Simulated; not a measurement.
# InTe2: one candidate structure, part 2 of 3

Where does InTe2 go from the start given, CaC2 type (I4/mmm, No. 139)?

DFT PBE, scalar-relativistic, plane waves, PAW.

**3. A loose first relaxation (candidate A)**

Input file input.yaml:

```yaml
crystal:
  lattice:
    - [-2.4356889315, 2.4356889315, 3.9947803041]
    - [2.4356889315, -2.4356889315, 3.9947803041]
    - [2.4356889315, 2.4356889315, -3.9947803041]
  atoms:
    - { symbol: In, position: [0.0, 0.0, 0.0] }
    - { symbol: Te, position: [0.593, 0.593, 0.0] }
    - { symbol: Te, position: [0.407, 0.407, 0.0] }
basis:
  ecutwfc: 420
kpoints:
  mp_grid: { grid: [6, 6, 6] }
hamiltonian:
  xc: pbe
scf:
  occupations: { method: gaussian, width: 0.1 }
  lower_state_search: "off"
output:
  forces: true
  stress: true
  eigenvalues: true
relax:
  adjacent_minimum: "off"
  f_tol: 0.04
  max_steps: 70
  cell: { stress_tol: 0.4 }
```

Started as:

```console
$ dft run input.yaml --threads 1 --pin off --max-ram 2560MiB --backend cpu --events-out ev --progress --plain --runs-dir out
```

The log of the run:

```text
Warning: RAYON_NUM_THREADS=1 ignored (pool sized by the plan → 1); use --threads N
Engine: dft, x86_64-unknown-linux-gnu
Pseudopotentials: kind: paw
Pseudopotential: In, paw, valence charge 13, recommended cutoff 420 eV (normal), In.paw
Pseudopotential: Te, paw, valence charge 16, recommended cutoff 420 eV (normal), Te.paw
Functional definition: PBE
  parameter kappa = 0.804
  parameter beta = 0.06672455060314922
  exchange = pbe_x(kappa = kappa, mu = beta*pi^2/3)
  correlation = pbe_c(beta = beta)
Crystal: 3 atoms, lattice volume = 94.797 Å³
Basis set: ecut = 420 eV, 1865 PW (Γ), exchange–correlation on 72×72×72 points (8 copies of the dense FFT grid, shifted against one another)
Bands: 27, of which v1, the nominal top of the filled ones, is band 23 counted from 1 (22 counted from 0)
Symmetry: 16 space group operations
Space group: I4/mmm (ITA 139), of the structure as read, at distance tolerance 4.6e-5 Å
k-points: 30 of 216
Non-local potential: In, projectors of the file, l = 0: 2, l = 1: 2, l = 2: 2, l = 3: 2
Non-local potential: Te, projectors of the file, l = 0: 2, l = 1: 2, l = 2: 2, l = 3: 2
PAW form: soft (Blöchl's): semilocal exchange-correlation on the pseudo side does not see the compensation charge
PAW one-centre angular grid: In, 590 points (default); XC on 64 Gauss nodes
PAW one-centre angular grid: Te, 590 points (default); XC on 64 Gauss nodes
Initial density: superposition of atomic densities (neutral atoms: chi_scale 0, normalization atom), corrected by the library's trained network
Initial wavefunctions: pseudopotential atomic-orbital guess
Functional: x = pbe(κ = 0.804, μ = 0.2195149727645171), c = pbe(β = 0.06672455060314922)
SCF iter   1: F=—  HF=-19510.069052 eV  |F-HF|=—  |Δ(HF+E_count)|=         —  Δρ=3.55e-2  dr2=1.83e0  ethr=1.77e-3  ⟨swp⟩=7.2  Hψ=4447  notcnv=0
preconditioner: auto → LDOS  [metal: Δε(μ)=0.037 eV  Ē_g=12.716 eV  σ=0.100 eV  W_gap=0.20  n_scr=22 (ndim 8)  ℏωp=19.1 eV  f_vac=0.033  D(μ)=3.27/eV (n_scr^D=22)  β→1.0]
SCF iter   2: F=—  HF=-19509.568583 eV  |F-HF|=—  |Δ(HF+E_count)|=   5.00e-1  Δρ=1.68e-2  dr2=2.28e-1  ethr=1.77e-3  ⟨swp⟩=3.3  Hψ=1982  notcnv=0  defer=9
SCF iter   3: F=—  HF=-19509.528814 eV  |F-HF|=—  |Δ(HF+E_count)|=   3.98e-2  Δρ=7.50e-3  dr2=6.12e-2  ethr=5.06e-4  ⟨swp⟩=3.0  Hψ=1715  notcnv=0  defer=9
SCF iter   4: F=—  HF=-19509.512158 eV  |F-HF|=—  |Δ(HF+E_count)|=   1.67e-2  Δρ=2.40e-3  dr2=1.01e-2  ethr=1.36e-4  ⟨swp⟩=2.0  Hψ=1506  notcnv=0  defer=9
SCF iter   5: F=—  HF=-19509.509285 eV  |F-HF|=—  |Δ(HF+E_count)|=   2.87e-3  Δρ=8.81e-4  dr2=1.16e-3  ethr=2.24e-5  ⟨swp⟩=2.0  Hψ=1456  notcnv=0  defer=9
SCF iter   6: F=—  HF=-19509.508940 eV  |F-HF|=—  |Δ(HF+E_count)|=   3.45e-4  Δρ=1.80e-4  dr2=4.01e-5  ethr=2.58e-6  ⟨swp⟩=2.0  Hψ=1493  notcnv=0  defer=9
SCF iter   7: F=—  HF=-19509.508955 eV  |F-HF|=—  |Δ(HF+E_count)|=   1.49e-5  Δρ=8.49e-5  dr2=7.36e-6  ethr=8.92e-8  ⟨swp⟩=2.0  Hψ=1509  notcnv=0  defer=8
SCF iter   8: F=—  HF=-19509.508955 eV  |F-HF|=—  |Δ(HF+E_count)|=   1.41e-7  Δρ=1.94e-5  dr2=2.28e-7  ethr=1.64e-8  ⟨swp⟩=2.0  Hψ=1479  notcnv=0  defer=8
SCF iter   9: F=-19509.508956 eV  HF=-19509.508956 eV  |F-HF|=3.93e-9  |Δ(HF+E_count)|=   4.45e-7  Δρ=2.34e-6  dr2=5.97e-9  ethr=2.22e-10  ⟨swp⟩=9.0  Hψ=4092  notcnv=0
SCF 1 converged in 9 iterations: F = -19509.508956 eV  dr2 = 5.97e-9
relax step   1: F+E_penalty+E_count = -19509.50895560 eV  Δ(F+E_penalty+E_count) = +0.000e0 eV  max|allowed force component| = 1.748e2 eV/Å  Δτ_max = 0.0000 Å  P = +149.360 GPa  Ω = 94.797 Å³  (9 SCF iters, dr2 threshold 1.00e-7 eV, accepted)
Crystal: 3 atoms, lattice volume = 96.158 Å³
Basis set: ecut = 420 eV, 1881 PW (Γ), exchange–correlation on 72×72×72 points (8 copies of the dense FFT grid, shifted against one another)
Initial density: handed on by an earlier stage of this run
Initial wavefunctions: those handed on with the density
iter 1 solved again at ethr=7.99e-4 eV; its pass at ethr=3.10e-3 eV (dr2=3.59e-1 eV) is discarded
SCF iter   1: F=—  HF=-19546.910654 eV  |F-HF|=—  |Δ(HF+E_count)|=         —  Δρ=2.75e-2  dr2=3.59e-1  ethr=7.99e-4  ⟨swp⟩=1.0  Hψ=5313  notcnv=0
preconditioner: auto → Kerker (q_TF=auto, 2.404 Å⁻¹)  [metal: Δε(μ)=0.033 eV  Ē_g=12.208 eV  σ=0.100 eV  W_gap=0.18  n_scr=22 (ndim 8)  ℏωp=18.9 eV  f_vac=0.008  D(μ)=2.44/eV (n_scr^D=14)]
SCF iter   2: F=—  HF=-19546.853878 eV  |F-HF|=—  |Δ(HF+E_count)|=   5.68e-2  Δρ=1.56e-2  dr2=1.30e-1  ethr=7.98e-4  ⟨swp⟩=2.4  Hψ=1442  notcnv=0
SCF iter   3: F=—  HF=-19546.834842 eV  |F-HF|=—  |Δ(HF+E_count)|=   1.90e-2  Δρ=2.40e-3  dr2=6.66e-3  ethr=2.88e-4  ⟨swp⟩=2.0  Hψ=1617  notcnv=0
SCF iter   4: F=—  HF=-19546.833719 eV  |F-HF|=—  |Δ(HF+E_count)|=   1.12e-3  Δρ=6.21e-4  dr2=8.21e-4  ethr=1.48e-5  ⟨swp⟩=2.0  Hψ=1203  notcnv=0
SCF iter   5: F=—  HF=-19546.833813 eV  |F-HF|=—  |Δ(HF+E_count)|=   9.42e-5  Δρ=2.12e-4  dr2=9.71e-5  ethr=1.82e-6  ⟨swp⟩=2.0  Hψ=995  notcnv=0
SCF iter   6: F=—  HF=-19546.833833 eV  |F-HF|=—  |Δ(HF+E_count)|=   2.00e-5  Δρ=8.94e-5  dr2=1.08e-5  ethr=2.16e-7  ⟨swp⟩=2.0  Hψ=1485  notcnv=0
SCF iter   7: F=—  HF=-19546.833837 eV  |F-HF|=—  |Δ(HF+E_count)|=   4.09e-6  Δρ=3.37e-5  dr2=2.47e-6  ethr=2.39e-8  ⟨swp⟩=2.0  Hψ=1471  notcnv=0
SCF iter   8: F=-19546.833839 eV  HF=-19546.833839 eV  |F-HF|=2.91e-8  |Δ(HF+E_count)|=   1.54e-6  Δρ=1.07e-5  dr2=1.60e-7  ethr=6.67e-10  ⟨swp⟩=5.3  Hψ=4170  notcnv=0
SCF 2 converged in 8 iterations: F = -19546.833839 eV  dr2 = 1.60e-7
relax step   2: F+E_penalty+E_count = -19546.83383887 eV  Δ(F+E_penalty+E_count) = -3.732e1 eV  max|allowed force component| = 4.152e1 eV/Å  Δτ_max = 0.1949 Å  P = +47.534 GPa  Ω = 96.158 Å³  energy of the carried Pulay correction = -1.889e-3 eV  (8 SCF iters, dr2 threshold 3.00e-7 eV, accepted)
Crystal: 3 atoms, lattice volume = 101.318 Å³
Basis set: ecut = 420 eV, 1963 PW (Γ), exchange–correlation on 72×72×72 points (8 copies of the dense FFT grid, shifted against one another)
iter 1 solved again at ethr=9.39e-5 eV; its pass at ethr=3.10e-3 eV (dr2=4.23e-2 eV) is discarded
SCF iter   1: F=—  HF=-19552.101894 eV  |F-HF|=—  |Δ(HF+E_count)|=         —  Δρ=6.77e-3  dr2=4.32e-2  ethr=9.39e-5  ⟨swp⟩=1.7  Hψ=5015  notcnv=0
preconditioner: auto → LDOS  [metal: Δε(μ)=0.034 eV  Ē_g=12.071 eV  σ=0.100 eV  W_gap=0.19  n_scr=22 (ndim 8)  ℏωp=18.4 eV  f_vac=0.020  D(μ)=2.82/eV (n_scr^D=14)  β→1.0]
SCF iter   2: F=—  HF=-19552.094121 eV  |F-HF|=—  |Δ(HF+E_count)|=   7.77e-3  Δρ=3.22e-3  dr2=1.10e-2  ethr=9.39e-5  ⟨swp⟩=2.0  Hψ=1580  notcnv=0
SCF iter   3: F=—  HF=-19552.091269 eV  |F-HF|=—  |Δ(HF+E_count)|=   2.85e-3  Δρ=1.69e-3  dr2=3.35e-3  ethr=2.45e-5  ⟨swp⟩=2.0  Hψ=1520  notcnv=0
SCF iter   4: F=—  HF=-19552.090375 eV  |F-HF|=—  |Δ(HF+E_count)|=   8.93e-4  Δρ=4.84e-4  dr2=2.37e-4  ethr=7.45e-6  ⟨swp⟩=2.0  Hψ=1463  notcnv=0
SCF iter   5: F=—  HF=-19552.090331 eV  |F-HF|=—  |Δ(HF+E_count)|=   4.42e-5  Δρ=8.07e-5  dr2=6.50e-6  ethr=5.26e-7  ⟨swp⟩=2.0  Hψ=1460  notcnv=0
SCF iter   6: F=—  HF=-19552.090333 eV  |F-HF|=—  |Δ(HF+E_count)|=   1.47e-6  Δρ=2.45e-5  dr2=5.02e-7  ethr=1.44e-8  ⟨swp⟩=2.0  Hψ=1488  notcnv=0
SCF iter   7: F=-19552.090332 eV  HF=-19552.090332 eV  |F-HF|=1.02e-8  |Δ(HF+E_count)|=   1.34e-7  Δρ=3.98e-6  dr2=1.39e-8  ethr=6.67e-10  ⟨swp⟩=6.9  Hψ=3476  notcnv=0
SCF 3 converged in 7 iterations: F = -19552.090332 eV  dr2 = 1.39e-8
relax step   3: F+E_penalty+E_count = -19552.09033238 eV  Δ(F+E_penalty+E_count) = -5.256e0 eV  max|allowed force component| = 2.348e1 eV/Å  Δτ_max = 0.0323 Å  P = +27.452 GPa  Ω = 101.318 Å³  energy of the carried Pulay correction = -8.815e-3 eV  (7 SCF iters, dr2 threshold 3.00e-7 eV, accepted)
[... from here on, the SCF cycles and remarks between the steps are left out ...]
relax step   4: F+E_penalty+E_count = -19555.74030378 eV  Δ(F+E_penalty+E_count) = -3.650e0 eV  max|allowed force component| = 9.489e0 eV/Å  Δτ_max = 0.0587 Å  P = +11.615 GPa  Ω = 105.708 Å³  energy of the carried Pulay correction = -1.443e-2 eV  (6 SCF iters, dr2 threshold 3.00e-7 eV, accepted)
relax step   5: F+E_penalty+E_count = -19556.97258621 eV  Δ(F+E_penalty+E_count) = -1.232e0 eV  max|allowed force component| = 3.873e0 eV/Å  Δτ_max = 0.0386 Å  P = +4.426 GPa  Ω = 108.421 Å³  energy of the carried Pulay correction = -1.778e-2 eV  (7 SCF iters, dr2 threshold 3.00e-7 eV, accepted)
relax step   6: F+E_penalty+E_count = -19557.36358181 eV  Δ(F+E_penalty+E_count) = -3.910e-1 eV  max|allowed force component| = 1.406e0 eV/Å  Δτ_max = 0.0289 Å  P = +0.884 GPa  Ω = 109.388 Å³  energy of the carried Pulay correction = -1.895e-2 eV  (7 SCF iters, dr2 threshold 3.00e-7 eV, accepted)
relax step   7: F+E_penalty+E_count = -19557.45684744 eV  Δ(F+E_penalty+E_count) = -9.327e-2 eV  max|allowed force component| = 4.571e-1 eV/Å  Δτ_max = 0.0196 Å  P = -0.570 GPa  Ω = 108.630 Å³  energy of the carried Pulay correction = -1.803e-2 eV  (6 SCF iters, dr2 threshold 3.00e-7 eV, accepted)
relax step   8: F+E_penalty+E_count = -19557.51107701 eV  Δ(F+E_penalty+E_count) = -5.423e-2 eV  max|allowed force component| = 1.267e-1 eV/Å  Δτ_max = 0.0288 Å  P = -0.321 GPa  Ω = 102.862 Å³  energy of the carried Pulay correction = -1.082e-2 eV  (6 SCF iters, dr2 threshold 3.00e-7 eV, accepted)
relax step   9: F+E_penalty+E_count = -19557.53179205 eV  Δ(F+E_penalty+E_count) = -2.072e-2 eV  max|allowed force component| = 1.278e-2 eV/Å  Δτ_max = 0.0120 Å  P = -0.052 GPa  Ω = 98.744 Å³  energy of the carried Pulay correction = -5.407e-3 eV  (6 SCF iters, dr2 threshold 3.00e-7 eV, accepted)
relax step  10: F+E_penalty+E_count = -19557.53031687 eV  Δ(F+E_penalty+E_count) = +1.475e-3 eV  max|allowed force component| = 1.087e-1 eV/Å  Δτ_max = 0.0033 Å  P = +0.605 GPa  Ω = 92.665 Å³  energy of the carried Pulay correction = +3.016e-3 eV  (6 SCF iters, dr2 threshold 3.00e-7 eV, rejected (line search))
relax step  11: F+E_penalty+E_count = -19557.54013666 eV  Δ(F+E_penalty+E_count) = -8.345e-3 eV  max|allowed force component| = 6.024e-2 eV/Å  Δτ_max = 0.0067 Å  P = -0.145 GPa  Ω = 97.190 Å³  energy of the carried Pulay correction = -3.304e-3 eV  (8 SCF iters, accepted)
relax step  12: F+E_penalty+E_count = -19557.54058219 eV  Δ(F+E_penalty+E_count) = -4.455e-4 eV  max|allowed force component| = 2.460e-2 eV/Å  Δτ_max = 0.0065 Å  P = -0.118 GPa  Ω = 97.179 Å³  energy of the carried Pulay correction = -3.289e-3 eV  (4 SCF iters, dr2 threshold 2.27e-7 eV, accepted)
relax step  13: F+E_penalty+E_count = -19557.57085792 eV  Δ(F+E_penalty+E_count) = -3.028e-2 eV  max|allowed force component| = 3.596e-2 eV/Å  Δτ_max = 0.0000 Å  P = +0.238 GPa  Ω = 97.179 Å³  stress off target by 1.12e0 GPa  SCF on the basis re-selected at this cell (its energy is not comparable with the rows above)  (6 SCF iters)
relax step  14: F+E_penalty+E_count = -19557.58489969 eV  Δ(F+E_penalty+E_count) = -1.404e-2 eV  max|allowed force component| = 1.237e-2 eV/Å  Δτ_max = 0.0249 Å  P = +0.219 GPa  Ω = 97.602 Å³  energy of the carried Pulay correction = -1.052e-4 eV  (5 SCF iters, dr2 threshold 3.00e-7 eV, accepted)
relax step  15: F+E_penalty+E_count = -19557.59717924 eV  Δ(F+E_penalty+E_count) = -1.228e-2 eV  max|allowed force component| = 2.669e-2 eV/Å  Δτ_max = 0.0412 Å  P = +0.087 GPa  Ω = 99.158 Å³  energy of the carried Pulay correction = -4.237e-4 eV  (6 SCF iters, dr2 threshold 3.00e-7 eV, accepted)
relax step  16: F+E_penalty+E_count = -19557.59975512 eV  Δ(F+E_penalty+E_count) = -2.576e-3 eV  max|allowed force component| = 6.400e-2 eV/Å  Δτ_max = 0.0220 Å  P = +0.118 GPa  Ω = 99.222 Å³  energy of the carried Pulay correction = -4.730e-4 eV  (6 SCF iters, dr2 threshold 3.00e-7 eV, accepted)
relax step  17: F+E_penalty+E_count = -19557.59996837 eV  Δ(F+E_penalty+E_count) = -2.132e-4 eV  max|allowed force component| = 3.220e-2 eV/Å  Δτ_max = 0.0069 Å  P = -0.116 GPa  Ω = 99.313 Å³  energy of the carried Pulay correction = -4.859e-4 eV  (4 SCF iters, dr2 threshold 2.56e-7 eV, accepted)
Basis set: ecut = 420 eV, 1921 PW (Γ), exchange–correlation on 90×90×90 points (8 copies of the dense FFT grid, shifted against one another)
iter 1 solved again at ethr=4.83e-7 eV; its pass at ethr=3.10e-3 eV (dr2=2.18e-4 eV) is discarded
SCF iter   1: F=—  HF=-19557.599736 eV  |F-HF|=—  |Δ(HF+E_count)|=         —  Δρ=2.44e-4  dr2=1.93e-6  ethr=4.83e-7  ⟨swp⟩=3.0  Hψ=5759  notcnv=0
preconditioner: auto → Kerker (q_TF=auto, 2.391 Å⁻¹)  [metal: Δε(μ)=0.019 eV  Ē_g=11.392 eV  σ=0.100 eV  W_gap=0.11  n_scr=32 (ndim 8)  ℏωp=18.6 eV  f_vac=0.000  D(μ)=3.89/eV (n_scr^D=32)]
SCF iter   2: F=—  HF=-19557.600200 eV  |F-HF|=—  |Δ(HF+E_count)|=   4.64e-4  Δρ=1.24e-4  dr2=5.82e-7  ethr=4.28e-9  ⟨swp⟩=2.0  Hψ=1031  notcnv=0
SCF iter   3: F=—  HF=-19557.600356 eV  |F-HF|=—  |Δ(HF+E_count)|=   1.56e-4  Δρ=4.70e-6  dr2=3.86e-8  ethr=1.29e-9  ⟨swp⟩=2.0  Hψ=1110  notcnv=0
SCF iter   4: F=—  HF=-19557.600356 eV  |F-HF|=—  |Δ(HF+E_count)|=   4.70e-8  Δρ=2.03e-6  dr2=9.48e-9  ethr=8.59e-11  ⟨swp⟩=2.0  Hψ=963  notcnv=0
SCF iter   5: F=-19557.600356 eV  HF=-19557.600356 eV  |F-HF|=5.82e-11  |Δ(HF+E_count)|=   1.02e-8  Δρ=4.87e-7  dr2=4.37e-10  ethr=4.27e-12  ⟨swp⟩=3.5  Hψ=3254  notcnv=0
SCF 18 converged in 5 iterations: F = -19557.600356 eV  dr2 = 4.37e-10
relax step  18: F+E_penalty+E_count = -19557.60035617 eV  Δ(F+E_penalty+E_count) = -3.878e-4 eV  max|allowed force component| = 3.214e-2 eV/Å  Δτ_max = 0.0000 Å  P = -0.119 GPa  Ω = 99.313 Å³  stress off target by 1.80e-1 GPa  SCF on the basis re-selected at this cell (its energy is not comparable with the rows above)  (5 SCF iters)
basis re-selected at this cell: Δ(F+E_penalty+E_count) = -3.878e-4 eV, ΔP = -0.003 GPa vs the last step (what re-selecting the basis moved, of the pressure what is left beyond the Pulay correction that the steps carried, after the strain that the cell walked since its last selection, with what the two solves' SCF thresholds leave and, on support functions, any second-order correction that the steps lacked; it is no measure of the basis error at this ecutwfc). The dense FFT grid was sized anew with the basis: this SCF ran on 45×45×45 points, the steps before it on 40×40×40, so part of this shift can come from that change (see relax.cell in the input reference). This SCF's stress stands 1.80e-1 GPa from its target on what of the cell is left free (relax.cell.stress_tol is 4.00e-1 GPa) and its largest allowed force component is 3.21e-2 eV/Å (relax.f_tol is 4.00e-2 eV/Å): within both
SCF converged after 5 iterations
Free energy (F): -19557.600356 eV
Harris-Foulkes:  -19557.600356 eV  (|F-HF|=5.82e-11)
Internal energy: -19557.580897 eV  (E = F + TS)
E sigma→0 (E₀):  -19557.590627 eV
Entropy (-TS):   -0.019459 eV (-6.486 meV/atom)
Fermi energy:    8.111354 eV
--- Per-component energies (eV) ---
  E_band       = -583.430462
  E_kinetic    = 599.260312
  E_local      = -3760.617022  (includes V_loc(G=0)·N_el)
  E_nonlocal   = -254.478777
  E_hartree    = 2097.741279
  E_xc         = -463.302040
  E_vxc        = -306.309554  (∫ρ·V_xc dr)
  E_paw        = -13475.520383  (= ΣΔE_a)
  E_vpaw       = -1056.768472  (= ΣTr[D̂ρ^β])
  E_aug_tail   = -0.000347  (compensation charges beyond the density's cutoff)
  E_ewald      = -4300.663919
  E_smearing   = -0.019459  (= −TS)
  E_closure    = -0.000000  (closes the sum)
  Σ components = -19557.600356   (vs F -19557.600356, Δ=0.00e0)
--- Forces (eV/Å), atoms counted from 1 ---
  atom   1  In     0.00000000    -0.00000000     0.00000000
  atom   2  Te     0.00000000    -0.00000000    -0.03213524
  atom   3  Te    -0.00000000     0.00000000     0.03213524
  max |Σ_I F_I| component: 6.94e-18 eV/Å
--- Stress (GPa, compression-positive) ---
       -0.089085      -0.000000      -0.000000
       -0.000000      -0.089085      -0.000000
       -0.000000      -0.000000      -0.179941
  P = ⅓ Tr σ = -0.1194 GPa (-1.194 kbar)
--- Band table (eV; the first three rows and the last of 30) ---
  k-point 0: bands = ["-28.8662", "-28.7642", "-28.7642", "-28.7402", "-28.7291", "-28.7291", "-28.5991", "-28.5984", "-28.5959", "-28.5934", "-5.9705", "-5.9677", "-5.9544", "-5.9389", "-5.9389", "-4.3746", "-1.3037", "3.5840", "5.1383", "6.2882", "6.2882", "7.3288", "7.3288", "8.2024", "12.5368", "13.2355", "13.4961"]
  k-point 1: bands = ["-28.8662", "-28.7651", "-28.7642", "-28.7399", "-28.7292", "-28.7283", "-28.5990", "-28.5981", "-28.5953", "-28.5938", "-5.9728", "-5.9561", "-5.9546", "-5.9455", "-5.9420", "-4.1654", "-1.3009", "3.6759", "3.9453", "5.7297", "6.4450", "6.7605", "8.1103", "9.6698", "11.1234", "12.8733", "13.3007"]
  k-point 2: bands = ["-28.8662", "-28.7668", "-28.7642", "-28.7392", "-28.7294", "-28.7268", "-28.5988", "-28.5975", "-28.5945", "-28.5942", "-6.0316", "-5.9506", "-5.9484", "-5.9396", "-5.9314", "-3.6489", "-1.3655", "3.0381", "4.6481", "4.8742", "5.9485", "6.3313", "6.5800", "9.7579", "11.9472", "12.7244", "13.4725"]
  k-point 29: bands = ["-28.8675", "-28.7670", "-28.7670", "-28.7388", "-28.7263", "-28.7263", "-28.5996", "-28.5971", "-28.5955", "-28.5948", "-5.9791", "-5.9679", "-5.9544", "-5.9376", "-5.9376", "-3.8278", "-2.4744", "3.9091", "5.5392", "5.5392", "6.8056", "8.6488", "8.7882", "8.7882", "11.3153", "11.6264", "13.4109"]
--- Relaxed structure (16 steps of the walk, 15 accepted, 2 SCFs on fresh bases) ---
  F+E_penalty+E_count = -19557.60035617 eV   max|allowed force component| = 3.214e-2 eV/Å   (the final SCF, on the basis selected at the relaxed cell)
  cell:  # Å, volume = 99.3128 Å³
    - [-2.1722703336705984, 2.1722703336705984, 5.261597149062466]
    - [2.1722703336705984, -2.1722703336705984, 5.261597149062466]
    - [2.1722703336705984, 2.1722703336705984, -5.261597149062466]
  atoms:
    - { symbol: In, position: [-2.7140470562867888e-18, -2.7140470562867888e-18, 8.276679183125522e-35] }
    - { symbol: Te, position: [0.6329544074304135, 0.6329544074304135, 9.69975732191901e-35] }
    - { symbol: Te, position: [0.3670455925695867, 0.3670455925695867, 2.3225094877051748e-35] }
```

It took 43 s on 1 thread of Intel Xeon 6975P-C (Granite Rapids), shared host; peak memory 0.48 GiB.

Relaxation path:

```
step  energy from step 1 (eV/cell)  largest force component (eV/Å)  pressure (GPa)  volume (Å³)
   1                        0.0000                        174.8238          149.36        94.80
   2                      -37.3249                         41.5156           47.53        96.16
   3                      -42.5814                         23.4801           27.45       101.32
   4                      -46.2313                          9.4893           11.62       105.71
   5                      -47.4636                          3.8727            4.43       108.42
   6                      -47.8546                          1.4064            0.88       109.39
   7                      -47.9479                          0.4571           -0.57       108.63
   8                      -48.0021                          0.1267           -0.32       102.86
   9                      -48.0228                          0.0128           -0.05        98.74
  10                      -48.0214                          0.1087            0.60        92.66
  11                      -48.0312                          0.0602           -0.14        97.19
  12                      -48.0316                          0.0246           -0.12        97.18
  13                      -48.0619                          0.0360            0.24        97.18
  14                      -48.0759                          0.0124            0.22        97.60
  15                      -48.0882                          0.0267            0.09        99.16
  16                      -48.0908                          0.0640            0.12        99.22
  17                      -48.0910                          0.0322           -0.12        99.31
  18                      -48.0914                          0.0321           -0.12        99.31
```

Step 1 is the start. Steps 13, 18 each repeat the geometry before them on a plane-wave basis chosen anew, so the energy can jump there without any move. Step 10 was tried and not accepted.

Lengths and angles in the start's conventional setting:

|  | before | after | change |
| --- | --- | --- | --- |
| a (Å) | 4.871 | 4.345 | -10.8 % |
| b (Å) | 4.871 | 4.345 | -10.8 % |
| c (Å) | 7.990 | 10.523 | +31.7 % |
| volume (Å³/atom) | 31.60 | 33.10 | +4.8 % |
| shortest distance (Å) | 1.486 | 2.798 | +88.3 % |
| space group (0.01 Å) | I4/mmm | I4/mmm | same |

The run keeps the 16 symmetry operations of the start, so it could not have lowered the symmetry.

(Continued in part 3 of 3.)
